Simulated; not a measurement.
# CH4OSSi: two torsions

A grid of calculations on CH4OSSi, SMILES CO[Si]S, to see where the energy is lowest and how it rises around there.

The runs use an electronic-structure code; RKS PBE0-D4/def2-TZVP.

### 1 Where the work starts

SMILES `CO[Si]S`, 8 atoms, charge 0, spin multiplicity 1.

Atoms are counted from 1 here; the program's logs count them from 0.

Bond lengths: C1–O2 1.412 Å, C1–H5 1.115 Å, C1–H6 1.114 Å, C1–H7 1.110 Å, O2–Si3 1.682 Å, Si3–S4 2.212 Å, S4–H8 1.365 Å. Angles: O2–C1–H5 111.9°, O2–C1–H6 111.3°, O2–C1–H7 108.9°, H5–C1–H6 108.3°, H5–C1–H7 108.2°, H6–C1–H7 108.2°, C1–O2–Si3 135.6°, O2–Si3–S4 104.5°, Si3–S4–H8 100.0°.

Geometry (Å):

| atom | x (Å) | y (Å) | z (Å) |
| --- | --- | --- | --- |
| C1 | -0.3412 | 0.9631 | -0.0011 |
| O2 | -0.7711 | -0.0334 | 0.9017 |
| Si3 | -0.3999 | -1.6511 | 1.1731 |
| S4 | 1.1124 | -2.1383 | -0.3654 |
| H5 | 0.7706 | 1.0273 | -0.0501 |
| H6 | -0.7255 | 0.7716 | -1.0288 |
| H7 | -0.7299 | 1.9468 | 0.3363 |
| H8 | 1.1766 | -0.9431 | -1.0215 |

This geometry comes from a loose relaxation at PBE in a small basis, which is not shown.

### 2 Relaxing the molecule

File input.yaml:

```yaml
crystal:
  periodic: [false, false, false]
  atoms:
    - { symbol: C, position_ang: [-0.34117, 0.963138, -0.001083] }
    - { symbol: O, position_ang: [-0.771066, -0.033436, 0.901672] }
    - { symbol: Si, position_ang: [-0.399947, -1.651095, 1.173069] }
    - { symbol: S, position_ang: [1.112367, -2.13831, -0.365415] }
    - { symbol: H, position_ang: [0.770628, 1.027332, -0.050073] }
    - { symbol: H, position_ang: [-0.725502, 0.771636, -1.028788] }
    - { symbol: H, position_ang: [-0.72989, 1.946763, 0.336273] }
    - { symbol: H, position_ang: [1.176579, -0.943128, -1.021455] }
basis:
  gaussian: { orbitals: def2-TZVP }
hamiltonian:
  xc: pbe0
  dispersion: d4
output:
  forces: true
relax:
  f_tol: 0.003
  max_steps: 120
```

Started as:

```sh
$ dft run input.yaml --threads 1 --pin off --max-ram 2560MiB --backend cpu --events-out ev --progress --plain --runs-dir out
```

Standard output:

```text
Warning: RAYON_NUM_THREADS=1 ignored (pool sized by the plan → 1); use --threads N
The last accepted step is kept in <dir> (removed where the run ends without a failure and the disk answers)
Engine: dft, aarch64-unknown-linux-gnu
Functional definition: PBE0
  parameter a = 0.25
  parameter kappa = 0.804
  parameter beta = 0.06672455060314922
  exchange = (1 - a)*pbe_x(kappa = kappa, mu = beta*pi^2/3) + a*exact_x
  correlation = pbe_c(beta = beta)
1046 factors; their error is unknown
mean field evaluation 1: about -21848.6432 eV, gradient 5.2e1 eV
mean field evaluation 2: about -21829.3400 eV, gradient 1.1e2 eV
mean field evaluation 4: about -21854.0608 eV, gradient 6.0e0 eV
mean field evaluation 8: about -21854.1940 eV, gradient 3.1e-1 eV
mean field evaluation 16: about -21854.1941 eV, gradient 6.1e-5 eV
mean field -21854.19413430 eV, -803.1268211307 hartree, gradient 6.1e-5 eV, S^2 0.000000; 0 other end points of the search recorded, 0 dependent functions left out
the calculation of the forces begins
reference -21854.19416178 eV, -803.1268221407 hartree; 24, 24 occupied and 136, 136 virtual orbitals, 1046 factors
relax step   1: F+E_penalty+E_count = -21854.35422248 eV  Δ(F+E_penalty+E_count) = +0.000e0 eV  max|allowed force component| = 1.077e0 eV/Å  Δτ_max = 0.0000 Å  (29 SCF iters, accepted)
these checks for a lower state are left out or cut short: starts, cluster_reference, orbital_swaps, neighbouring_geometries, increment
1046 factors; their error is unknown
mean field -21854.24102576 eV, -803.1285443602 hartree, gradient 1.9e-5 eV, S^2 0.000000; 0 other end points of the search recorded, 0 dependent functions left out
the calculation of the forces begins
reference -21854.24105305 eV, -803.1285453631 hartree; 24, 24 occupied and 136, 136 virtual orbitals, 1046 factors
relax step   2: F+E_penalty+E_count = -21854.40213068 eV  Δ(F+E_penalty+E_count) = -4.791e-2 eV  max|allowed force component| = 6.371e-1 eV/Å  Δτ_max = 0.0516 Å  (31 SCF iters, accepted)
these checks for a lower state are left out or cut short: starts, cluster_reference, orbital_swaps, neighbouring_geometries, increment
1046 factors; their error is unknown
mean field -21854.25021041 eV, -803.1288818898 hartree, gradient 1.9e-5 eV, S^2 0.000000; 0 other end points of the search recorded, 0 dependent functions left out
the calculation of the forces begins
reference -21854.25023747 eV, -803.1288828843 hartree; 24, 24 occupied and 136, 136 virtual orbitals, 1046 factors
relax step   3: F+E_penalty+E_count = -21854.41251075 eV  Δ(F+E_penalty+E_count) = -1.038e-2 eV  max|allowed force component| = 1.270e-1 eV/Å  Δτ_max = 0.0490 Å  (31 SCF iters, accepted)
these checks for a lower state are left out or cut short: starts, cluster_reference, orbital_swaps, neighbouring_geometries, increment
1046 factors; their error is unknown
mean field evaluation 32: about -21854.1940 eV, gradient 1.0e0 eV
mean field -21854.25379428 eV, -803.1290135944 hartree, gradient 1.9e-5 eV, S^2 0.000000; 0 other end points of the search recorded, 0 dependent functions left out
the calculation of the forces begins
reference -21854.25382143 eV, -803.1290145922 hartree; 24, 24 occupied and 136, 136 virtual orbitals, 1046 factors
relax step   4: F+E_penalty+E_count = -21854.41562678 eV  Δ(F+E_penalty+E_count) = -3.116e-3 eV  max|allowed force component| = 6.503e-2 eV/Å  Δτ_max = 0.0239 Å  (31 SCF iters, accepted)
these checks for a lower state are left out or cut short: starts, cluster_reference, orbital_swaps, neighbouring_geometries, increment
1046 factors; their error is unknown
mean field -21854.25354283 eV, -803.1290043540 hartree, gradient 2.4e-5 eV, S^2 0.000000; 0 other end points of the search recorded, 0 dependent functions left out
the calculation of the forces begins
reference -21854.25357005 eV, -803.1290053542 hartree; 24, 24 occupied and 136, 136 virtual orbitals, 1046 factors
relax step   5: F+E_penalty+E_count = -21854.41519406 eV  Δ(F+E_penalty+E_count) = +4.327e-4 eV  max|allowed force component| = 1.016e-1 eV/Å  Δτ_max = 0.0506 Å  (30 SCF iters, rejected (line search))
these checks for a lower state are left out or cut short: starts, cluster_reference, orbital_swaps, neighbouring_geometries, increment
1046 factors; their error is unknown
mean field -21854.25494654 eV, -803.1290559392 hartree, gradient 1.9e-5 eV, S^2 0.000000; 0 other end points of the search recorded, 0 dependent functions left out
the calculation of the forces begins
reference -21854.25497373 eV, -803.1290569387 hartree; 24, 24 occupied and 136, 136 virtual orbitals, 1046 factors
relax step   6: F+E_penalty+E_count = -21854.41663357 eV  Δ(F+E_penalty+E_count) = -1.007e-3 eV  max|allowed force component| = 1.943e-2 eV/Å  Δτ_max = 0.0253 Å  (31 SCF iters, accepted)
these checks for a lower state are left out or cut short: starts, cluster_reference, orbital_swaps, neighbouring_geometries, increment
1046 factors; their error is unknown
mean field -21854.25536226 eV, -803.1290712166 hartree, gradient 1.9e-5 eV, S^2 0.000000; 0 other end points of the search recorded, 0 dependent functions left out
the calculation of the forces begins
reference -21854.25538948 eV, -803.1290722170 hartree; 24, 24 occupied and 136, 136 virtual orbitals, 1046 factors
relax step   7: F+E_penalty+E_count = -21854.41702565 eV  Δ(F+E_penalty+E_count) = -3.921e-4 eV  max|allowed force component| = 5.310e-2 eV/Å  Δτ_max = 0.0429 Å  (30 SCF iters, accepted)
these checks for a lower state are left out or cut short: starts, cluster_reference, orbital_swaps, neighbouring_geometries, increment
1046 factors; their error is unknown
mean field evaluation 64: about -21854.2558 eV, gradient 2.6e-3 eV
mean field -21854.25576574 eV, -803.1290860444 hartree, gradient 1.9e-5 eV, S^2 0.000000; 0 other end points of the search recorded, 0 dependent functions left out
the calculation of the forces begins
reference -21854.25579299 eV, -803.1290870459 hartree; 24, 24 occupied and 136, 136 virtual orbitals, 1046 factors
relax step   8: F+E_penalty+E_count = -21854.41735990 eV  Δ(F+E_penalty+E_count) = -3.343e-4 eV  max|allowed force component| = 4.062e-2 eV/Å  Δτ_max = 0.0252 Å  (32 SCF iters, accepted)
these checks for a lower state are left out or cut short: starts, cluster_reference, orbital_swaps, neighbouring_geometries, increment
1046 factors; their error is unknown
mean field -21854.25583023 eV, -803.1290884145 hartree, gradient 1.9e-5 eV, S^2 0.000000; 0 other end points of the search recorded, 0 dependent functions left out
the calculation of the forces begins
reference -21854.25585749 eV, -803.1290894159 hartree; 24, 24 occupied and 136, 136 virtual orbitals, 1046 factors
relax step   9: F+E_penalty+E_count = -21854.41745286 eV  Δ(F+E_penalty+E_count) = -9.295e-5 eV  max|allowed force component| = 2.328e-2 eV/Å  Δτ_max = 0.0053 Å  (33 SCF iters, accepted)
these checks for a lower state are left out or cut short: starts, cluster_reference, orbital_swaps, neighbouring_geometries, increment
1046 factors; their error is unknown
mean field -21854.25583844 eV, -803.1290887159 hartree, gradient 1.9e-5 eV, S^2 0.000000; 0 other end points of the search recorded, 0 dependent functions left out
the calculation of the forces begins
reference -21854.25586568 eV, -803.1290897171 hartree; 24, 24 occupied and 136, 136 virtual orbitals, 1046 factors
relax step  10: F+E_penalty+E_count = -21854.41753645 eV  Δ(F+E_penalty+E_count) = -8.360e-5 eV  max|allowed force component| = 1.999e-3 eV/Å  Δτ_max = 0.0087 Å  (32 SCF iters, accepted)
these checks for a lower state are left out or cut short: starts, cluster_reference, orbital_swaps, neighbouring_geometries, increment
1046 factors; their error is unknown
mean field -21854.25584376 eV, -803.1290889116 hartree, gradient 1.9e-5 eV, S^2 0.000000; 0 other end points of the search recorded, 0 dependent functions left out
the calculation of the forces begins
reference -21854.25587101 eV, -803.1290899129 hartree; 24, 24 occupied and 136, 136 virtual orbitals, 1046 factors
relax step  11: F+E_penalty+E_count = -21854.41754559 eV  Δ(F+E_penalty+E_count) = -9.135e-6 eV  max|allowed force component| = 5.346e-3 eV/Å  Δτ_max = 0.0094 Å  (32 SCF iters, accepted)
these checks for a lower state are left out or cut short: starts, cluster_reference, orbital_swaps, neighbouring_geometries, increment
1046 factors; their error is unknown
mean field -21854.25580010 eV, -803.1290873070 hartree, gradient 1.9e-5 eV, S^2 0.000000; 0 other end points of the search recorded, 0 dependent functions left out
the calculation of the forces begins
reference -21854.25582734 eV, -803.1290883080 hartree; 24, 24 occupied and 136, 136 virtual orbitals, 1046 factors
relax step  12: F+E_penalty+E_count = -21854.41754334 eV  Δ(F+E_penalty+E_count) = +2.245e-6 eV  max|allowed force component| = 5.280e-3 eV/Å  Δτ_max = 0.0037 Å  (33 SCF iters, rejected (line search))
these checks for a lower state are left out or cut short: starts, cluster_reference, orbital_swaps, neighbouring_geometries, increment
1046 factors; their error is unknown
mean field evaluation 96: about -21854.1981 eV, gradient 9.3e-5 eV
mean field -21854.25584225 eV, -803.1290888561 hartree, gradient 1.9e-5 eV, S^2 0.000000; 0 other end points of the search recorded, 0 dependent functions left out
the calculation of the forces begins
reference -21854.25586950 eV, -803.1290898573 hartree; 24, 24 occupied and 136, 136 virtual orbitals, 1046 factors
relax step  13: F+E_penalty+E_count = -21854.41755005 eV  Δ(F+E_penalty+E_count) = -4.464e-6 eV  max|allowed force component| = 1.080e-4 eV/Å  Δτ_max = 0.0010 Å  (33 SCF iters, accepted)
1046 factors; their error is unknown
mean field -21854.25584225 eV, -803.1290888561 hartree, gradient 1.9e-5 eV, S^2 0.000000; 1 other end points of the search recorded, 0 dependent functions left out
the calculation of the forces begins
reference -21854.25586950 eV, -803.1290898573 hartree; 24, 24 occupied and 136, 136 virtual orbitals, 1046 factors
Total energy: -21854.41757729 eV, -803.1350325093 hartree
Atom 0 at    -0.314273     0.960424     0.007796 Å, force     0.000089    -0.000093    -0.000027 eV/Å
Atom 1 at    -0.711089    -0.024943     0.930437 Å, force     0.000003    -0.000040    -0.000016 eV/Å
Atom 2 at    -0.378814    -1.611519     1.165923 Å, force    -0.000024     0.000108    -0.000006 eV/Å
Atom 3 at     1.022847    -2.132800    -0.420029 Å, force    -0.000007     0.000033     0.000014 eV/Å
Atom 4 at     0.767016     1.123010     0.047603 Å, force    -0.000063    -0.000036     0.000004 eV/Å
Atom 5 at    -0.596140     0.680168    -1.011622 Å, force     0.000048    -0.000033     0.000063 eV/Å
Atom 6 at    -0.817312     1.893585     0.265046 Å, force    -0.000078     0.000096     0.000048 eV/Å
Atom 7 at     1.119764    -0.945024    -1.040954 Å, force     0.000032    -0.000035    -0.000080 eV/Å
Dipole moment:     0.015076     0.458610    -0.211084 e Å
```

Run time: 95 s. Hardware: 1 thread of Arm Neoverse V2, shared host; peak memory 0.34 GiB.

The steps of the relaxation:

```csv
step,energy from step 1 (eV),largest force component (eV/Å)
1,0.0000,1.0769
2,-0.0479,0.6371
3,-0.0583,0.1270
4,-0.0614,0.0650
5,-0.0610,0.1016
6,-0.0624,0.0194
7,-0.0628,0.0531
8,-0.0631,0.0406
9,-0.0632,0.0233
10,-0.0633,0.0020
11,-0.0633,0.0053
12,-0.0633,0.0053
13,-0.0633,0.0001
```

Close pairs (by a distance rule), those that changed most:

```csv
bond,before (Å),after (Å),change (Å)
O2–Si3,1.682,1.638,-0.044
Si3–S4,2.212,2.180,-0.032
S4–H8,1.365,1.344,-0.021
C1–H5,1.115,1.094,-0.021
C1–H6,1.114,1.094,-0.020
C1–H7,1.110,1.091,-0.019
C1–O2,1.412,1.407,-0.005
```

[end of part 1 of 2]
